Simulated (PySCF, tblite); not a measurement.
# C5H10ClGeN: geometry, infrared bands and NMR shifts

What infrared bands and NMR shifts should C5H10ClGeN (`[H]/N=C1\CCC[C@@H]1[GeH2][Cl]`) show?

Computed with tblite 0.8.0 and PySCF 2.14.0, with density-fitted response routines of our own, on a single molecule in the gas phase. Atoms are numbered from 0 throughout.

### Step 1. The molecule as given

18 atoms, charge 0, multiplicity 1; geometry from: force field or distance geometry start.

Bonds of the start (Å): N0–C1 1.27, C1–C2 1.48, C2–C3 1.49, C3–C4 1.51, C4–C5 1.49, C5–Ge6 1.95, Ge6–Cl7 2.15, C5–C1 1.49, N0–H8 1.03, C2–H9 1.11, C2–H10 1.11, C3–H11 1.12, C3–H12 1.09, C4–H13 1.13, C4–H14 1.09, C5–H15 1.10, Ge6–H16 1.56, Ge6–H17 1.54.

### Step 2. Optimising the geometry with GFN2-xTB

Job settings and geometry (Å):

```
{"job": {"kind": "relax", "xc": "GFN2-xTB", "basis": "xTB"}, "charge": 0, "multiplicity": 1}
N     -0.120100     1.830700     1.274500
C     -0.415100     0.900700     0.461600
C     -1.671600     0.123200     0.390000
C     -1.437400    -1.023800    -0.535400
C      0.017100    -0.964100    -0.932200
C      0.524500     0.389200    -0.569800
Ge     2.296100     0.298700     0.239900
Cl     3.030000    -1.706100     0.485600
H     -0.789500     2.161000     1.983500
H     -1.911800    -0.278000     1.396100
H     -2.453500     0.789300    -0.028100
H     -1.627100    -1.979300     0.021900
H     -2.104000    -0.946400    -1.397500
H      0.046900    -1.029700    -2.056700
H      0.567400    -1.791400    -0.485900
H      0.597200     1.101500    -1.402900
H      2.174200     0.912800     1.672100
H      3.267800     1.218100    -0.528600
```

Launch:

```
OMP_NUM_THREADS=1 python probes_run.py task.json out
```

The driver reads the jobs from task.json and runs them one after another.

The log of the run:

```text
step      E/eV     max force
  0    -686.20459    2.637
  1    -686.40833    1.307
  2    -686.48619    1.037
  3    -686.55772    0.568
  4    -686.60269    0.661
  5    -686.63493    0.493
  6    -686.65424    0.295
  7    -686.66623    0.206
  8    -686.67466    0.254
  9    -686.68131    0.225
 10    -686.68611    0.150
 11    -686.68939    0.126
 12    -686.69228    0.123
 13    -686.69500    0.132
 14    -686.69723    0.125
 15    -686.69884    0.110
 16    -686.70000    0.070
 17    -686.70086    0.066
 18    -686.70149    0.056
 19    -686.70206    0.060
 20    -686.70269    0.067
 21    -686.70341    0.076
 22    -686.70416    0.077
 23    -686.70493    0.079
 24    -686.70584    0.074
 25    -686.70698    0.101
 26    -686.70837    0.096
 27    -686.70997    0.103
 28    -686.71194    0.108
 29    -686.71478    0.159
 30    -686.71872    0.227
 31    -686.72314    0.218
 32    -686.72757    0.155
 33    -686.73144    0.137
 34    -686.73517    0.178
 35    -686.73929    0.225
 36    -686.74353    0.203
 37    -686.74710    0.269
 38    -686.75277    0.227
 39    -686.76130    0.222
 40    -686.76833    0.240
 41    -686.77677    0.275
 42    -686.78202    0.213
 43    -686.78664    0.167
 44    -686.79022    0.214
 45    -686.79318    0.176
 46    -686.79666    0.119
 47    -686.79821    0.127
 48    -686.80127    0.109
 49    -686.80298    0.092
 50    -686.80421    0.079
 51    -686.80505    0.080
 52    -686.80594    0.064
 53    -686.80674    0.083
 54    -686.80747    0.080
 55    -686.80814    0.063
 56    -686.80869    0.056
 57    -686.80903    0.037
 58    -686.80927    0.036
 59    -686.80954    0.053
 60    -686.80987    0.067
 61    -686.81021    0.063
 62    -686.81049    0.047
 63    -686.81073    0.050
 64    -686.81104    0.047
 65    -686.81154    0.065
 66    -686.81225    0.083
 67    -686.81317    0.077
 68    -686.81421    0.072
 69    -686.81529    0.077
 70    -686.81623    0.061
 71    -686.81693    0.064
 72    -686.81749    0.064
 73    -686.81820    0.078
 74    -686.81936    0.111
 75    -686.82109    0.112
 76    -686.82312    0.096
 77    -686.82513    0.099
 78    -686.82716    0.106
 79    -686.82831    0.217
 80    -686.83044    0.194
 81    -686.83393    0.105
 82    -686.83623    0.087
 83    -686.83934    0.119
 84    -686.84057    0.103
 85    -686.84219    0.103
 86    -686.84606    0.113
 87    -686.84842    0.119
 88    -686.85105    0.112
 89    -686.85344    0.116
 90    -686.85577    0.108
 91    -686.85812    0.107
 92    -686.86081    0.114
 93    -686.86319    0.114
 94    -686.86525    0.086
 95    -686.86723    0.096
 96    -686.86942    0.095
 97    -686.87127    0.095
 98    -686.87267    0.066
 99    -686.87345    0.068
100    -686.87406    0.055
101    -686.87445    0.047
102    -686.87486    0.038
103    -686.87525    0.034
104    -686.87556    0.033
105    -686.87575    0.023
106    -686.87584    0.014
107    -686.87587    0.012
108    -686.87589    0.011
109    -686.87591    0.010
110    -686.87593    0.010
```

Hardware: 1 thread of Arm Neoverse N1, shared host.

Step by step: (not every step is listed)

```tsv
step	energy from step 0 (eV)	largest force (eV/Å)
0	0.0000	2.6368
1	-0.2037	1.3071
2	-0.2816	1.0368
3	-0.3531	0.5681
4	-0.3981	0.6614
5	-0.4303	0.4933
6	-0.4496	0.2953
7	-0.4616	0.2062
8	-0.4701	0.2544
17	-0.4963	0.0656
26	-0.5038	0.0959
35	-0.5347	0.2249
44	-0.5856	0.2136
53	-0.6021	0.0825
62	-0.6059	0.0473
71	-0.6123	0.0640
80	-0.6258	0.1936
89	-0.6488	0.1161
98	-0.6681	0.0664
105	-0.6712	0.0228
106	-0.6712	0.0136
107	-0.6713	0.0118
108	-0.6713	0.0110
109	-0.6713	0.0102
110	-0.6713	0.0096
```

Close pairs (by a distance rule), those that changed most:

```tsv
bond	before (Å)	after (Å)	change (Å)
Ge6–H16	1.563	1.501	-0.063
C5–Ge6	1.950	1.999	+0.049
Ge6–Cl7	2.149	2.102	-0.047
C4–H13	1.127	1.090	-0.037
C2–C3	1.492	1.529	+0.037
C4–C5	1.490	1.527	+0.037
C3–H11	1.122	1.089	-0.033
C1–C2	1.479	1.506	+0.027
```

The next job starts from the end point, and lists it.

### Step 3. Vibrational analysis with GFN2-xTB

Job settings and geometry (Å):

```
{"job": {"kind": "ir", "xc": "GFN2-xTB", "basis": "xTB"}, "charge": 0, "multiplicity": 1}
N     -0.085558     1.696107     1.358411
C     -0.416731     0.780605     0.560196
C     -1.623034    -0.120687     0.548125
C     -1.521945    -0.861954    -0.785607
C     -0.014526    -0.950477    -1.038306
C      0.508197     0.397588    -0.547990
Ge     2.353216     0.477311     0.216187
Cl     2.467825    -0.993201     1.714479
H     -0.760508     1.905250     2.091367
H     -1.530226    -0.819489     1.384782
H     -2.555533     0.431877     0.671020
H     -1.998154    -1.841285    -0.759783
H     -1.993637    -0.270480    -1.573304
H      0.225480    -1.137767    -2.084412
H      0.411690    -1.758483    -0.437416
H      0.427019     1.147407    -1.337707
H      2.685772     1.807485     0.825872
H      3.411894     0.116509    -0.817573
```

The log of the run:

```text
mode    cm-1     km/mol
  1      41.3      0.67
  2      52.8      5.24
  3      93.8      4.17
  4     152.7      8.04
  5     188.3      2.18
  6     255.3      8.86
  7     366.9     16.25
  8     381.1     34.26
  9     400.7     39.04
 10     479.4      4.78
 11     527.2      4.04
 12     581.7      5.71
 13     595.8      2.49
 14     638.5     97.71
 15     685.6    275.05
 16     792.1    240.89
 17     801.9      1.69
 18     865.2     53.40
 19     876.8      6.00
 20     909.9      6.03
 21     980.5      1.56
 22     990.1      1.82
 23    1032.6     15.56
 24    1063.2     32.81
 25    1089.4     19.53
 26    1109.0     21.80
 27    1136.0      5.05
 28    1177.6      9.60
 29    1202.0      0.36
 30    1238.3     25.98
 31    1271.3     23.17
 32    1294.6     40.25
 33    1315.5      1.80
 34    1320.4     49.17
 35    1443.4      7.72
 36    1483.9      0.48
 37    1495.7      1.20
 38    1738.6    150.77
 39    1830.4    324.57
 40    1988.2    317.76
 41    2936.9     12.38
 42    2950.6      8.32
 43    2954.7     22.45
 44    2979.1     58.01
 45    2990.0     39.31
 46    3001.6     36.56
 47    3007.7     54.33
 48    3333.7     19.80
```

Hardware: 1 thread of Arm Neoverse N1, shared host.

Which atoms move in the most intense modes:

```tsv
cm⁻¹	km/mol	atoms
638	97.7	H17 25 %, C5 17 %, H16 16 %, C4 14 %
686	275.1	H17 33 %, H16 19 %, C5 15 %
792	240.9	H17 49 %, H16 47 %
1739	150.8	C1 63 %, N0 35 %
1830	324.6	H17 95 %
1988	317.8	H16 94 %
2979	58.0	H12 73 %
3008	54.3	H11 78 %
```

### Step 4. NMR shieldings: PBE0/pcSseg-1

The job, as its differences from that of step 3:

```diff
@@ -1,2 +1,2 @@
-{"job": {"kind": "ir", "xc": "GFN2-xTB", "basis": "xTB"}, "charge": 0, "multiplicity": 1}
+{"job": {"kind": "nmr", "xc": "PBE0", "basis": "pcSseg-1"}, "charge": 0, "multiplicity": 1}
 N     -0.085558     1.696107     1.358411
```

With the program's defaults for keys left out, this is: GIAO PBE0/pcSseg-1 NMR shielding, non-relativistic, gas phase.

The log of the run:

```text
coarse grid: 69472 points
cycle   1  E = -2787.4474981064  dE =  3.833e-01  |g| = 9.901e-01  |ddm| = 3.998e+00
cycle   2  E = -2787.3770635364  dE =  7.043e-02  |g| = 1.132e+00  |ddm| = 1.568e+00
cycle   3  E = -2787.5478051586  dE = -1.707e-01  |g| = 1.761e-01  |ddm| = 1.008e+00
cycle   4  E = -2787.5526041223  dE = -4.799e-03  |g| = 9.770e-02  |ddm| = 2.079e-01
cycle   5  E = -2787.5545374903  dE = -1.933e-03  |g| = 1.011e-02  |ddm| = 9.605e-02
cycle   6  E = -2787.5545626716  dE = -2.518e-05  |g| = 2.698e-03  |ddm| = 1.438e-02
cycle   7  E = -2787.5545642568  dE = -1.585e-06  |g| = 8.619e-04  |ddm| = 3.182e-03
final grid: 145536 points
cycle   8  E = -2787.5545626395  dE = -1.396e-08  |g| = 1.077e-03  |ddm| = 3.659e-03
cycle   9  E = -2787.5545624023  dE =  2.372e-07  |g| = 1.478e-03  |ddm| = 2.637e-03
cycle  10  E = -2787.5545629225  dE = -5.202e-07  |g| = 1.320e-04  |ddm| = 1.508e-03
cycle  11  E = -2787.5545629261  dE = -3.668e-09  |g| = 3.435e-05  |ddm| = 1.378e-04
cycle  12  E = -2787.5545629264  dE = -2.542e-10  |g| = 5.773e-06  |ddm| = 3.764e-05
converged SCF energy = -2787.5545629264

GIAO shielding tensors (ppm)
atom      isotropic    diamagn.    paramagn.     s11        s22        s33       span
  0 N      -66.288     321.406    -387.694   -363.525    -64.634    229.296    592.820
  1 C       -8.378     254.011    -262.389   -107.431    -13.360     95.658    203.090
  2 C      148.343     250.629    -102.286    128.108    147.519    169.401     41.293
  3 C      156.828     248.446     -91.618    133.821    162.999    173.665     39.843
  4 C      158.163     246.466     -88.303    133.224    166.696    174.568     41.344
  5 C      140.702     252.151    -111.449    121.341    139.729    161.036     39.696
  6 Ge    1358.589    2753.033   -1394.443   1240.771   1353.876   1481.120    240.349
  7 Cl    1074.236    1148.627     -74.391   1033.757   1055.895   1133.057     99.300
  8 H       21.405      32.411     -11.006     14.512     24.553     25.150     10.638
  9 H       29.563      30.534      -0.971     26.273     27.996     34.419      8.146
 10 H       29.449      30.050      -0.601     25.037     27.886     35.423     10.386
 11 H       29.678      29.319       0.359     25.185     26.771     37.077     11.892
 12 H       29.876      30.343      -0.468     25.103     27.783     36.741     11.637
 13 H       29.688      30.172      -0.484     24.417     28.042     36.604     12.187
 14 H       29.691      30.838      -1.147     23.765     31.187     34.120     10.355
 15 H       29.118      31.981      -2.862     25.139     28.028     34.188      9.049
 16 H       26.047      27.757      -1.710     19.748     20.513     37.879     18.131
 17 H       26.493      27.431      -0.938     19.881     21.396     38.203     18.322
```

Wall time 88 s (1 thread of Arm Neoverse N1, shared host); peak memory 0.91 GiB.

Shifts follow as δ = σ(reference) − σ, with reference shieldings (ppm) from runs at the same level and on the same kind of geometry: ¹H TMS 31.72, ¹³C TMS 186.9, ¹⁵N NH3 267.7, ⁷³Ge GeMe4 1331, ³⁵Cl HCl 950. The references are single molecules in the gas phase, so shifts against H2O, NH3, PH3, H3PO4 or CFCl3 are not on the usual liquid scales and can be off by tens of ppm.

```tsv
atoms	environment	σ (ppm)	δ (ppm)
C1	C=N carbon	-8.4	195.3
C5	sp3 CH bonded to Ge	140.7	46.2
C2	sp3 CH2 in a ring	148.3	38.6
C3	sp3 CH2 in a ring	156.8	30.1
C4	sp3 CH2 in a ring	158.2	28.8
H8	hydrogen on an imine nitrogen	21.41	10.31
H16	hydrogen on a germanium bonded to C, Cl	26.05	5.67
H17	hydrogen on a germanium bonded to C, Cl	26.49	5.22
H15	hydrogen on an sp3 CH bonded to Ge	29.12	2.60
H10	hydrogen on an sp3 CH2 in a ring	29.45	2.27
H9	hydrogen on an sp3 CH2 in a ring	29.56	2.15
H11	hydrogen on an sp3 CH2 in a ring	29.68	2.04
H13	hydrogen on an sp3 CH2 in a ring	29.69	2.03
H14	hydrogen on an sp3 CH2 in a ring	29.69	2.03
H12	hydrogen on an sp3 CH2 in a ring	29.88	1.84
N0	imine nitrogen	-66.3	334.0
Ge6	germanium bonded to C, Cl, 2 H	1359	-28
Cl7	chlorine bonded to Ge	1074	-124
```

The run also stored atomic charges by several schemes (e):

```tsv
atoms	Mulliken	IAO	Hirshfeld	ESP fit
N0	-0.35	-0.47	-0.23	-0.77
C1	0.00	0.19	0.09	0.48
C2	-0.14	-0.31	-0.07	-0.35
C3	-0.22	-0.26	-0.07	0.06
C4	-0.13	-0.26	-0.07	-0.21
C5	-0.54	-0.37	-0.11	-0.07
Ge6	0.57	0.70	0.35	0.22
Cl7	-0.34	-0.33	-0.16	-0.20
```

Mayer bond orders: N0–C1 2.08, C1–C2 0.98, C2–C3 1.02, C3–C4 1.03, C4–C5 0.98, C5–Ge6 0.86, Ge6–Cl7 0.94, C5–C1 0.93.

Ring of atoms C1, C2, C3, C4, C5: NICS(0) -1.6, NICS(1) -3.2, NICS(1)zz -2.9 ppm (means of both faces).

### Step 5. Summary of results

| quantity | value |
| --- | --- |
| strongest single infrared mode (GFN2-xTB) | 1830 cm⁻¹, 325 km/mol |
| zero-point energy (GFN2-xTB) | 85.8 kcal/mol |
| ¹³C shifts against TMS (PBE0/pcSseg-1) | 195.3, 46.2, 38.6, 30.1, 28.8 ppm |
| ¹H shifts against TMS (PBE0/pcSseg-1) | 10.31, 5.67, 5.22, 2.60, 2.27, 2.15, 2.04, 2.03, 2.03, 1.84 ppm |
| ¹⁵N shifts against NH3 (PBE0/pcSseg-1) | 334.0 ppm |
| ⁷³Ge shifts against GeMe4 (PBE0/pcSseg-1) | -28 ppm |
| ³⁵Cl shifts against HCl (PBE0/pcSseg-1) | -124 ppm |

What this shows: Relaxing lowered the energy by 0.671 eV in 110 steps; the close pair that moved most is Ge6–H16, from 1.563 to 1.501 Å. All 48 modes are real, so the xTB geometry is a minimum. The strongest single mode, at 1830 cm⁻¹, moves mainly H17. Unscaled tight-binding wavenumbers are off by several per cent, some by more. Its intensities can rank the bands wrongly. At PBE0/pcSseg-1: The largest span, 593 ppm, is at N0, where the paramagnetic term is -388 ppm. Spin-orbit coupling is left out, which matters for shieldings and couplings at and beside the heavy atoms.
